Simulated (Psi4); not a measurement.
**HSe (SMILES [SeH]): UM06-L/cc-pVTZ**

What is the energy change on altering one bond length of HSe at UM06-L/cc-pVTZ? 

The calculation is run with Psi4 1.11.

2 further runs of the same task are left out: 2 that didn't finish.

**1. The molecule**

The species is HSe (2 atoms), meant as a doublet with charge 0. As SMILES, `[SeH]`. The coordinates come from a PBE0-D4/def2-TZVP relaxation.

Bond lengths: Se1–H2 1.471 Å.

**2. A single-point energy at UM06-L/cc-pVTZ**

The input, calc.inp:

```
memory 1600 MB

molecule molecule1 {
  0 2
  Se
  H 1 1.471031
  units angstrom
  symmetry c1
  no_reorient
  no_com
}

set basis cc-pVTZ
set reference uks
set puream true
set e_convergence 1e-09
set d_convergence 1e-08
set scf_type pk
set dft_radial_points 99
set dft_spherical_points 590
set maxiter 100

energy("m06-l")
print_variables()
```

The run is started by

```
$ psi4 -i calc.inp -o calc.out -n 1
```

calc.out:

```text
[...]
  Running in c1 symmetry.
[...]
  Nuclear repulsion =   12.230894632934316
[...]
  Multiplicity = 2
[...]
  Nalpha       = 18
  Nbeta        = 17
[...]
    Number of basis functions: 57
[...]
   @UKS iter   1: -2401.50797394905521   -1.95661e+00   2.86887e-02 DIIS/ADIIS
[...]
   @UKS iter  11: -2402.07821037378926   -1.81899e-12   3.23413e-09 DIIS
[...]
   @S^2 Observed:                7.549206679E-01
[...]
    Orbital Energies [Eh]
    ---------------------
    Alpha Occupied:
       1A   -453.207292     2A    -57.983629     3A    -51.930967
       4A    -51.928384     5A    -51.925060     6A     -7.839111
       7A     -5.731894     8A     -5.726502     9A     -5.714331
      10A     -2.046492    11A     -2.046329    12A     -2.036872
      13A     -2.032744    14A     -2.030653    15A     -0.667890
      16A     -0.365282    17A     -0.274534    18A     -0.230142
    Alpha Virtual:
      19A     -0.000925    20A      0.179130    21A      0.238737
      22A      0.240705    23A      0.244827    24A      0.247681
      25A      0.275513    26A      0.282387    27A      0.286226
[...]
  @UKS Final Energy: -2402.07821037378926
   => Energetics <=
    Nuclear Repulsion Energy =             12.2308946329343158
    One-Electron Energy =               -3368.2875622039691734
    Two-Electron Energy =                1041.4276590528852466
    DFT Exchange-Correlation Energy =     -87.4492018556396999
    Empirical Dispersion Energy =           0.0000000000000000
    VV10 Nonlocal Energy =                  0.0000000000000000
    Total Energy =                      -2402.0782103737892612
[...]
 Multipole Moments:
 ------------------------------------------------------------------------------------
     Multipole            Electronic (a.u.)      Nuclear  (a.u.)        Total (a.u.)
 ------------------------------------------------------------------------------------
 L = 1.  Multiply by 2.5417464519 to convert [e a0] to [Debye]
 Dipole X            :         -0.0000000            0.0000000           -0.0000000
 Dipole Y            :         -0.0000000            0.0000000           -0.0000000
 Dipole Z            :         -1.3551411            1.5681469            0.2130059
 Magnitude           :                                                    0.2130059
[...]
```

Run time: 23 s. Hardware: 1 thread of Intel Xeon Platinum 8223CL at 3.00GHz (Skylake/Cascade Lake), shared host; peak memory 1.5 GiB.

**3. The distorted shape**

The input, hse.json:

```json
{
 "schema_name": "qcschema_input",
 "schema_version": 1,
 "molecule": {
  "schema_name": "qcschema_molecule",
  "schema_version": 2,
  "symbols": ["Se", "H"],
  "geometry": [-1.53468816, 0.5544721, -0.77606517, 1.18051191, -0.42651119, 0.59696448],
  "molecular_charge": 0,
  "molecular_multiplicity": 2,
  "fix_symmetry": "c1"
 },
 "driver": "energy",
 "model": {
  "method": "m06-l",
  "basis": "cc-pVTZ"
 },
 "keywords": {
  "reference": "uks",
  "puream": true,
  "e_convergence": 1e-09,
  "d_convergence": 1e-08,
  "scf_type": "pk",
  "dft_radial_points": 99,
  "dft_spherical_points": 590,
  "maxiter": 100,
  "scf_properties": ["MULLIKEN_CHARGES", "LOWDIN_CHARGES", "QUADRUPOLE"]
 }
}
```

The run is started by

```
$ psi4 --qcschema hse.json -n 1 --memory 1600MB
```

stdout:

```text
[...]
  Running in c1 symmetry.
[...]
  Nuclear repulsion =   10.635469221051620
[...]
  Multiplicity = 2
[...]
  Nalpha       = 18
  Nbeta        = 17
[...]
    Number of basis functions: 57
[...]
   @UKS iter   1: -2401.47704830909515   -2.01920e+00   2.86220e-02 ADIIS/DIIS
[...]
   @UKS iter  28: -2402.06435677301579   -1.00044e-11   6.82307e-09 DIIS
[...]
   @S^2 Observed:                7.553001312E-01
[...]
    Orbital Energies [Eh]
    ---------------------
    Alpha Occupied:
       1A   -453.216823     2A    -57.991910     3A    -51.939149
       4A    -51.937389     5A    -51.933225     6A     -7.845922
       7A     -5.737999     8A     -5.734727     9A     -5.720362
      10A     -2.053516    11A     -2.053117    12A     -2.042532
      13A     -2.039871    14A     -2.036814    15A     -0.651855
      16A     -0.347405    17A     -0.274812    18A     -0.230279
    Alpha Virtual:
      19A     -0.052772    20A      0.193890    21A      0.234644
      22A      0.236849    23A      0.242529    24A      0.250989
      25A      0.276833    26A      0.282157    27A      0.285746
[...]
  @UKS Final Energy: -2402.06435677301579
   => Energetics <=
    Nuclear Repulsion Energy =             10.6354692210516202
    One-Electron Energy =               -3364.9654379907133261
    Two-Electron Energy =                1039.6606169443296039
    DFT Exchange-Correlation Energy =     -87.3950049476836170
    Empirical Dispersion Energy =           0.0000000000000000
    VV10 Nonlocal Energy =                  0.0000000000000000
    Total Energy =                      -2402.0643567730157883
[...]
 Multipole Moments:
 ------------------------------------------------------------------------------------
     Multipole            Electronic (a.u.)      Nuclear  (a.u.)        Total (a.u.)
 ------------------------------------------------------------------------------------
 L = 1.  Multiply by 2.5417464519 to convert [e a0] to [Debye]
 Dipole X            :          0.0000000            0.0000000            0.0000000
 Dipole Y            :          0.0000000            0.0000000            0.0000000
 Dipole Z            :         -1.6455695            1.8033844            0.1578149
 Magnitude           :                                                    0.1578149
 L = 2.  Multiply by 1.3450342976 to convert [e a0^2] to [Debye ang]
 Quadrupole XX       :        -14.6574414            0.0000000          -14.6574414
 Quadrupole XY       :          1.2860065            0.0000000            1.2860065
[...]
  Mulliken Charges: (a.u.)
   Center  Symbol    Alpha    Beta     Spin     Total
       1    SE    17.54530 16.51491  1.03038 -0.06021
       2     H     0.45470  0.48509 -0.03038  0.06021
   Total alpha = 18.00000, Total beta = 17.00000, Total charge = -0.00000
  Lowdin Charges: (a.u.)
   Center  Symbol    Alpha    Beta     Spin     Total
       1    SE    17.47756 16.46801  1.00954  0.05443
       2     H     0.52244  0.53199 -0.00954 -0.05443
  Total alpha = 18.00000, Total beta = 17.00000, Total charge = -0.00000
[...]
```

The result, in JSON:

```text
{
 "driver": "energy",
 "model": {
  "method": "m06-l",
  "basis": "cc-pVTZ"
 },
 "success": true,
 "return_result": -2402.064356773016,
 "properties": {
  "calcinfo_nbasis": 57,
  "calcinfo_nmo": 57,
  "calcinfo_nalpha": 18,
  "calcinfo_nbeta": 17,
  "calcinfo_natom": 2,
  "nuclear_repulsion_energy": 10.63546922105162,
  "return_energy": -2402.064356773016,
  "scf_one_electron_energy": -3364.9654379907133,
  "scf_two_electron_energy": 1039.6606169443296,
  "scf_xc_energy": -87.39500494768362,
  "scf_dipole_moment": [1.0286897701517452e-11, 1.1098298334116546e-11, 0.15781489934018755],
  "scf_total_energy": -2402.064356773016,
  "scf_iterations": 28
 }
}
```

Run time: 31 s. Hardware: 1 thread of Intel Xeon Platinum 8223CL at 3.00GHz (Skylake/Cascade Lake), shared host; peak memory 1.5 GiB.

**4. Summary of results**

Level: UM06-L/cc-pVTZ.

| quantity | value |
| --- | --- |
| first shape: total energy | -2402.07821 Eh |
| first shape: dipole moment | 0.54 D |
| first shape: HOMO energy (highest over α and β) | -5.90 eV |
| first shape: LUMO energy (lowest over α and β) | -5.27 eV |
| first shape: ⟨S²⟩ | 0.755 |
| distorted shape: total energy | -2402.06436 Eh |
| distorted shape: dipole moment | 0.40 D |
| distorted shape: HOMO energy (highest over α and β) | -5.89 eV |
| distorted shape: LUMO energy (lowest over α and β) | -5.26 eV |
| distorted shape: ⟨S²⟩ | 0.755 |
| energy change with the Se1–H2 bond stretched from 1.471 to 1.692 Å | 0.377 eV |

In words: With the Se1–H2 bond stretched from 1.471 to 1.692 Å the energy rises by 0.38 eV (8.7 kcal/mol). The first shape isn't relaxed at this level, so the change isn't measured from a minimum.
